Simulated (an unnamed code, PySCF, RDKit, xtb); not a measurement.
# Which structure has the formula CH6FGeN?, part 3 of 3

Given the formula CH6FGeN and nothing else, which arrangement of the atoms is the most stable in the gas at 298.15 K, and what are its properties?

xtb, the unnamed code and PySCF; isolated molecules. The steps go on from the part before.

## (16) NMR shieldings (GIAO PBE0/pcSseg-1)

An in-house driver calls PySCF's response routines at GIAO PBE0/pcSseg-1; it has no typed input.

Log:

```text
coarse grid: 37848 points
cycle   1  E = -2272.5324970988  dE = -5.470e-01  |g| = 1.112e+00  |ddm| = 2.817e+00
cycle   2  E = -2272.3822317520  dE =  1.503e-01  |g| = 1.471e+00  |ddm| = 1.404e+00
cycle   3  E = -2272.6621020448  dE = -2.799e-01  |g| = 1.852e-01  |ddm| = 9.441e-01
cycle   4  E = -2272.6665814567  dE = -4.479e-03  |g| = 6.910e-02  |ddm| = 1.365e-01
cycle   5  E = -2272.6672714716  dE = -6.900e-04  |g| = 1.247e-02  |ddm| = 4.735e-02
cycle   6  E = -2272.6673030654  dE = -3.159e-05  |g| = 3.818e-03  |ddm| = 1.021e-02
cycle   7  E = -2272.6673058000  dE = -2.735e-06  |g| = 7.008e-04  |ddm| = 3.095e-03
final grid: 79080 points
cycle   8  E = -2272.6672655359  dE = -6.039e-09  |g| = 8.080e-04  |ddm| = 1.350e-03
cycle   9  E = -2272.6672654445  dE =  9.139e-08  |g| = 1.033e-03  |ddm| = 1.478e-03
cycle  10  E = -2272.6672656986  dE = -2.541e-07  |g| = 7.569e-05  |ddm| = 7.887e-04
cycle  11  E = -2272.6672656996  dE = -1.071e-09  |g| = 2.357e-05  |ddm| = 6.351e-05
cycle  12  E = -2272.6672656997  dE = -8.640e-11  |g| = 1.468e-06  |ddm| = 1.299e-05
converged SCF energy = -2272.6672656997

GIAO shielding tensors (ppm)
atom      isotropic    diamagn.    paramagn.     s11        s22        s33       span
  0 C      185.477     254.162     -68.685    175.617    186.639    194.175     18.557
  1 F      346.716     477.608    -130.892    293.600    359.428    387.119     93.519
  2 Ge    1258.279    2754.596   -1496.317   1157.290   1285.425   1332.121    174.831
  3 N      232.680     319.801     -87.120    212.861    223.233    261.947     49.086
  4 H       30.703      29.387       1.316     25.806     27.660     38.643     12.838
  5 H       30.693      32.438      -1.745     25.994     28.299     37.786     11.792
  6 H       30.930      29.960       0.969     25.949     27.874     38.966     13.016
  7 H       25.937      26.784      -0.847     19.747     20.668     37.395     17.647
  8 H       30.323      28.815       1.508     23.035     25.461     42.472     19.437
  9 H       30.503      33.093      -2.590     23.439     26.606     41.463     18.024
```

Isotropic shieldings (absolute, not shifts):

| atoms | shielding (ppm) |
| --- | --- |
| C1 | 185.5 |
| F2 | 346.7 |
| Ge3 | 1258.3 |
| N4 | 232.7 |
| H5 | 30.70 |
| H6 | 30.69 |
| H7 | 30.93 |
| H8 | 25.94 |
| H9 | 30.32 |
| H10 | 30.50 |

## (17) The cation at the same geometry (PBE0/def2-TZVPD)

input.yaml

```yaml
crystal:
  periodic: [false, false, false]
  atoms:
    - {symbol: C, position_ang: [-0.868328, 0.807511, -0.147760]}
    - {symbol: F, position_ang: [-1.388460, -1.766409, 1.189767]}
    - {symbol: Ge, position_ang: [-0.746742, -0.162489, 1.517313]}
    - {symbol: "N", position_ang: [0.983088, -0.264433, 2.051709]}
    - {symbol: H, position_ang: [-1.901853, 0.795172, -0.520698]}
    - {symbol: H, position_ang: [-0.220698, 0.338214, -0.902561]}
    - {symbol: H, position_ang: [-0.549539, 1.849853, -0.005640]}
    - {symbol: H, position_ang: [-1.586480, 0.370926, 2.685900]}
    - {symbol: H, position_ang: [1.151448, -0.729925, 2.938703]}
    - {symbol: H, position_ang: [1.641833, -0.612069, 1.360696]}
basis:
  gaussian: {orbitals: def2-TZVPD}
total_charge: 1
magnetization: {spin_polarized: true, initial_magnetization: 1}
hamiltonian: {xc: pbe0}
```

Launch:

```console
$ dft run input.yaml --threads 2 --pin off --max-ram 4350MiB --events-out events.jsonl --progress --plain --runs-dir runs
```

Log, shortened:

```text
Warning: RAYON_NUM_THREADS=2 ignored (pool sized by the plan → 2); use --threads N
[... 2 set-up lines as earlier in the session ...]
[...]
1282 factors; their error is unknown
[...]
mean field -61841.12576139 eV, -2272.6194543106 hartree, gradient 7.8e-6 eV, S^2 0.755291; 3 other end points of the search recorded, 0 dependent functions left out
reference -61841.12579826 eV, -2272.6194556654 hartree; 30, 29 occupied and 192, 193 virtual orbitals, 1282 factors
Total energy: -61841.12579826 eV, -2272.6194556654 hartree
```

Run time: 17 s. Hardware: 2 threads of Arm Neoverse V2, shared host; peak memory 0.76 GiB.

Difference from the parent: 10.22 eV.

## (18) The anion at the same geometry (PBE0/def2-TZVPD)

Changes to input.yaml since step 17:

```diff
@@ -6,3 +6,3 @@
     - {symbol: Ge, position_ang: [-0.746742, -0.162489, 1.517313]}
-    - {symbol: "N", position_ang: [0.983088, -0.264433, 2.051709]}
+    - {symbol: N, position_ang: [0.983088, -0.264433, 2.051709]}
     - {symbol: H, position_ang: [-1.901853, 0.795172, -0.520698]}
@@ -14,5 +14,11 @@
 basis:
-  gaussian: {orbitals: def2-TZVPD}
-total_charge: 1
-magnetization: {spin_polarized: true, initial_magnetization: 1}
-hamiltonian: {xc: pbe0}
+  gaussian:
+    orbitals: def2-TZVPD
+total_charge: -1
+magnetization:
+  spin_polarized: true
+  initial_magnetization: 1
+hamiltonian:
+  xc: pbe0
+scf:
+  lower_state_search: "off"
```

Launch:

```console
$ dft run input.yaml --threads 2 --pin off --max-ram 4350MiB --events-out events.jsonl --progress --plain --runs-dir runs
```

Log, shortened:

```text
Warning: RAYON_NUM_THREADS=2 ignored (pool sized by the plan → 2); use --threads N
[... 2 set-up lines as earlier in the session ...]
[...]
1282 factors; their error is unknown
[...]
mean field -61850.15162711 eV, -2272.9511487578 hartree, gradient 5.0e-6 eV, S^2 0.750346; 0 other end points of the search recorded, 0 dependent functions left out
reference -61850.15166336 eV, -2272.9511500900 hartree; 31, 30 occupied and 191, 192 virtual orbitals, 1282 factors
Total energy: -61850.15166336 eV, -2272.9511500900 hartree
Checks for a lower state left out: stability, starts, cluster_reference, orbital_swaps, neighbouring_geometries, increment
```

Run time: 9 s. Hardware: 2 threads of Arm Neoverse V2, shared host; peak memory 0.69 GiB.

Parent less the species with the added electron: -1.20 eV. The extra electron isn't bound at this geometry, so the number measures the basis, not the molecule.

## (19) The triplet at the same geometry (PBE0/def2-TZVPD)

Changes to input.yaml since step 18:

```diff
@@ -16,9 +16,6 @@
     orbitals: def2-TZVPD
-total_charge: -1
 magnetization:
   spin_polarized: true
-  initial_magnetization: 1
+  initial_magnetization: 2
 hamiltonian:
   xc: pbe0
-scf:
-  lower_state_search: "off"
```

Launch:

```console
$ dft run input.yaml --threads 2 --pin off --max-ram 4350MiB --events-out events.jsonl --progress --plain --runs-dir runs
```

Log, shortened:

```text
Warning: RAYON_NUM_THREADS=2 ignored (pool sized by the plan → 2); use --threads N
[... 2 set-up lines as earlier in the session ...]
[...]
1282 factors; their error is unknown
[...]
mean field -61845.19454197 eV, -2272.7689792390 hartree, gradient 2.3e-5 eV, S^2 2.003540; 2 other end points of the search recorded, 0 dependent functions left out
reference -61845.19458529 eV, -2272.7689808310 hartree; 31, 29 occupied and 191, 193 virtual orbitals, 1282 factors
Total energy: -61845.19458529 eV, -2272.7689808310 hartree
```

Run time: 12 s. Hardware: 2 threads of Arm Neoverse V2, shared host; peak memory 0.76 GiB.

It lies 6.15 eV above the singlet.

## (20) Outcome

The summary covers parts 1 to 3.

| quantity | value |
| --- | --- |
| lowest structure found | [CH3][Ge@H]([NH2])[F], singlet, C1 |
| next finalist | [CH3][Ge]([NH3])[F] ‡, singlet, 14.3 kcal/mol higher in G |
| share at equilibrium, among the finalists | 100.0 % |
| funnel | 22 starts, 20 minima at GFN2-xTB, 8 screening runs, 5 relaxed, 3 ranked |
| harmonic wavenumbers, lowest and highest (PBE0-D3(BJ)/def2-SVP) | 91 and 3686 cm⁻¹ |
| rotational constants, same geometry | 0.1778, 0.1707, 0.1073 cm⁻¹ |
| dipole moment (PBE0/def2-TZVPD) | 1.84 D |
| HOMO energy (PBE0/def2-TZVPD) | -7.90 eV |
| LUMO energy (PBE0/def2-TZVPD) | 0.13 eV |
| HOMO–LUMO gap (PBE0/def2-TZVPD) | 8.02 eV |
| lowest excitation (TD-B3LYP/def2-SVPD) | 6.67 eV (f = 0.054) |
| strongest of the states computed, same level | 8.55 eV (f = 0.075) |
| lowest triplet excitation, same level, Tamm-Dancoff | 6.24 eV |
| vertical ionisation energy | 10.22 eV |
| vertical electron affinity | -1.20 eV (unbound: the value depends on the basis) |
| vertical triplet less singlet | +6.15 eV |

What this shows: `[CH3][Ge@H]([NH2])[F]` comes out lowest. The margin of 14.3 kcal/mol over the next finalist is beyond the usual error of the last level; it says nothing of structures that weren't ranked. PBE0-D3(BJ)/def2-SVP, HF/def2-SVP and MP2/def2-SVP already put its bonding pattern lowest among the structures in one piece. One minimum inside the window was never screened. The search is not exhaustive (a finite list of starts, one conformer a finalist), so a lower isomer can't be ruled out. Patterns outside the rules of the enumeration were met only by chance. The lowest isomer need not be the one that is made and kept in a bottle, which depends on barriers.

‡ marks the bonded skeleton alone, with all bonds drawn single: no Lewis structure was assigned that passes a check against the bond lengths.
